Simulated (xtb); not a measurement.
# GFN2-xTB run of CH6GeN2Si (SMILES N#C[SiH2][GeH2][NH2])

Aim: the vertical singlet–triplet gap of CH6GeN2Si at GFN2-xTB, from 2 runs. 

The results are computed with xtb 6.7.1.

16 further runs of the same task are left out: 1 that didn't finish, 15 set aside as unsound or not needed.

## (1) Starting point

The species is CH6GeN2Si (11 atoms), meant as a singlet with charge 0. As SMILES, `N#C[SiH2][GeH2][NH2]`. The shape comes from GFN2-xTB, which is rough for such elements, and wasn't checked as a minimum. This is one conformer, not always the lowest.

Bond lengths: N1–C2 1.146 Å, C2–Si3 1.868 Å, Si3–Ge4 2.363 Å, Ge4–N5 1.818 Å, Si3–H6 1.467 Å, Si3–H7 1.462 Å, Ge4–H8 1.512 Å, Ge4–H9 1.508 Å, N5–H10 1.012 Å, N5–H11 1.011 Å. Some angles: N1–C2–Si3 176.8°, C2–Si3–Ge4 107.8°, Si3–Ge4–N5 117.6°, C2–Si3–H6 104.3°, C2–Si3–H7 105.0°, Ge4–Si3–H6 113.5°, Ge4–Si3–H7 114.3°, Si3–Ge4–H8 112.3°, Si3–Ge4–H9 113.9°, N5–Ge4–H8 103.0°.

## (2) Energy and gradient at GFN2-xTB

Contents of .CHRG:

```
0
```

Contents of .UHF:

```
0
```

Contents of in.coord:

```
$coord angs
    -0.5370500     3.1793900     0.1162000  N
    -0.3771900     2.1765500     0.6481300  C
    -0.1379100     0.4951800     1.4260400  Si
    -0.3117400    -1.1235900    -0.2866400  Ge
     0.7248500    -0.9028700    -1.7634600  N
     1.1960600     0.5640800     2.0337300  H
    -1.1764800     0.4021400     2.4507600  H
     0.0690500    -2.5063300     0.1910100  H
    -1.6988200    -1.2576600    -0.8632600  H
     0.5237400    -0.0889100    -2.3293800  H
     1.7255000    -0.9379800    -1.6231200  H
$end
```

Run with:

```bash
$ xtb in.coord --json --gfn 2 --grad > run.log
```

Standard output:

```text
* xtb version 6.7.1
[...]
          :  # basis functions                  38          :
[...]
          :  # electrons                        28          :
[...]
          :  Hamiltonian                  GFN2-xTB          :
[...]
          :  net charge                          0          :
          :  unpaired electrons                  0          :
[...]
   *** convergence criteria satisfied after 13 iterations ***
[...]
         ::                     SUMMARY                     ::
         :::::::::::::::::::::::::::::::::::::::::::::::::::::
         :: total energy             -14.645757254767 Eh    ::
         :: gradient norm              0.000859228426 Eh/a0 ::
         :: HOMO-LUMO gap              3.352200835978 eV    ::
         ::.................................................::
         :: SCC energy               -14.840440396105 Eh    ::
         :: -> isotropic ES            0.028189000389 Eh    ::
         :: -> anisotropic ES          0.001644999918 Eh    ::
         :: -> anisotropic XC          0.021280002656 Eh    ::
         :: -> dispersion             -0.007147405335 Eh    ::
         :: repulsion energy           0.194683141337 Eh    ::
         :: add. restraining           0.000000000000 Eh    ::
         :: total charge              -0.000000000000 e     ::
         :::::::::::::::::::::::::::::::::::::::::::::::::::::
[...]
        14        2.0000           -0.3802828             -10.3480 (HOMO)
        15                         -0.2570917              -6.9958 (LUMO)
[...]
     #   Z          covCN         q      C6AA      α(0)
     1   7 N        0.911    -0.204    25.444     7.295
     2   6 C        1.789    -0.005    31.346     9.049
     3  14 Si       3.644     0.437    99.131    19.092
     4  32 Ge       3.634     0.103   170.139    23.437
     5   7 N        2.553    -0.375    29.723     8.097
     6   1 H        0.917    -0.082     4.984     3.492
     7   1 H        0.919    -0.082     4.982     3.491
     8   1 H        0.935    -0.057     4.265     3.229
     9   1 H        0.936    -0.048     4.031     3.139
    10   1 H        0.861     0.158     1.345     1.817
    11   1 H        0.861     0.156     1.363     1.829
[...]
molecular dipole:
                 x           y           z       tot (Debye)
 q only:        0.329      -0.486       0.508
   full:        0.504      -0.743       0.680       2.863
molecular quadrupole (traceless):
[...]
          | TOTAL ENERGY              -14.645757254767 Eh   |
          | GRADIENT NORM               0.000859228426 Eh/α |
          | HOMO-LUMO GAP               3.352200835978 eV   |
           -------------------------------------------------
[...]
```

Standard error:

```text
normal termination of xtb
```

Run time: 0.033 s. Hardware: 1 thread of Intel Xeon Platinum 8375C at 2.90GHz (Ice Lake), shared host.

## (3) The triplet at the same level

.CHRG is that of step 2.

Contents of .UHF:

```
2
```

Contents of geom.xyz:

```xyz
11

N     -0.53705     3.17939     0.11620
C     -0.37719     2.17655     0.64813
Si    -0.13791     0.49518     1.42604
Ge    -0.31174    -1.12359    -0.28664
N      0.72485    -0.90287    -1.76346
H      1.19606     0.56408     2.03373
H     -1.17648     0.40214     2.45076
H      0.06905    -2.50633     0.19101
H     -1.69882    -1.25766    -0.86326
H      0.52374    -0.08891    -2.32938
H      1.72550    -0.93798    -1.62312
```

Run with:

```bash
$ xtb --json --grad --gfn 2 -- geom.xyz > xtb.out
```

Standard output:

```text
* xtb version 6.7.1
[...]
          :  # basis functions                  38          :
[...]
          :  # electrons                        28          :
[...]
          :  Hamiltonian                  GFN2-xTB          :
[...]
          :  net charge                          0          :
          :  unpaired electrons                  2          :
[...]
   *** convergence criteria satisfied after 23 iterations ***
[...]
         ::                     SUMMARY                     ::
         :::::::::::::::::::::::::::::::::::::::::::::::::::::
         :: total energy             -14.500677398964 Eh    ::
         :: gradient norm              0.123004474933 Eh/a0 ::
         :: HOMO-LUMO gap              0.166848302012 eV    ::
         ::.................................................::
         :: SCC energy               -14.695360540301 Eh    ::
         :: -> isotropic ES            0.022416592205 Eh    ::
         :: -> anisotropic ES          0.002938730478 Eh    ::
         :: -> anisotropic XC          0.003364136410 Eh    ::
         :: -> dispersion             -0.007086342642 Eh    ::
         :: repulsion energy           0.194683141337 Eh    ::
         :: add. restraining           0.000000000000 Eh    ::
         :: total charge              -0.000000000003 e     ::
         :::::::::::::::::::::::::::::::::::::::::::::::::::::
[...]
        15        0.9618           -0.2258041              -6.1444 (HOMO)
        16        0.0382           -0.2196725              -5.9776 (LUMO)
[...]
     #   Z          covCN         q      C6AA      α(0)
     1   7 N        0.911    -0.236    26.170     7.398
     2   6 C        1.789    -0.033    32.112     9.159
     3  14 Si       3.644     0.366   100.936    19.265
     4  32 Ge       3.634     0.145   169.235    23.375
     5   7 N        2.553    -0.353    29.120     8.014
     6   1 H        0.917    -0.087     5.142     3.547
     7   1 H        0.919    -0.084     5.040     3.511
     8   1 H        0.935    -0.043     3.921     3.096
     9   1 H        0.936    -0.029     3.606     2.969
    10   1 H        0.861     0.180     1.215     1.727
    11   1 H        0.861     0.175     1.244     1.747
[...]
molecular dipole:
                 x           y           z       tot (Debye)
 q only:        0.423      -1.143      -0.029
   full:        0.612      -1.795       0.081       4.825
molecular quadrupole (traceless):
[...]
          | TOTAL ENERGY              -14.500677398964 Eh   |
          | GRADIENT NORM               0.123004474933 Eh/α |
          | HOMO-LUMO GAP               0.166848302012 eV   |
           -------------------------------------------------
[...]
```

Standard error:

```text
normal termination of xtb
```

Wall time 0.038 s (1 thread of Intel Xeon Platinum 8375C at 2.90GHz (Ice Lake), shared host).

## (4) Results

At GFN2-xTB:

| quantity | value |
| --- | --- |
| singlet: total energy | -14.64576 Eh |
| singlet: dipole moment | 2.86 D |
| singlet: HOMO energy | -10.35 eV |
| singlet: LUMO energy | -7.00 eV |
| singlet: HOMO–LUMO gap | 3.35 eV |
| singlet: dispersion energy | -18.77 kJ/mol |
| singlet: largest force on an atom | 0.025 eV/Å |
| singlet: mean polarisability (D4 model) | 84.0 bohr³ |
| triplet: total energy | -14.50068 Eh |
| triplet: dipole moment | 4.83 D |
| triplet: HOMO energy (partly filled) | -6.14 eV |
| triplet: LUMO energy | -5.98 eV |
| triplet: dispersion energy | -18.61 kJ/mol |
| triplet: largest force on an atom | 4.471 eV/Å |
| triplet: mean polarisability (D4 model) | 83.8 bohr³ |
| vertical energy of the triplet above the singlet | 3.948 eV |

The method runs without spin polarisation, so open shells lack the exchange term that lowers high spin: such gaps come out too high and can have the wrong sign. At this shape the triplet lies 3.95 eV (381 kJ/mol) above the singlet. Mulliken charges (singlet) run from -0.38 on N5 to +0.44 on Si3. Mulliken charges (triplet) run from -0.35 on N5 to +0.37 on Si3.
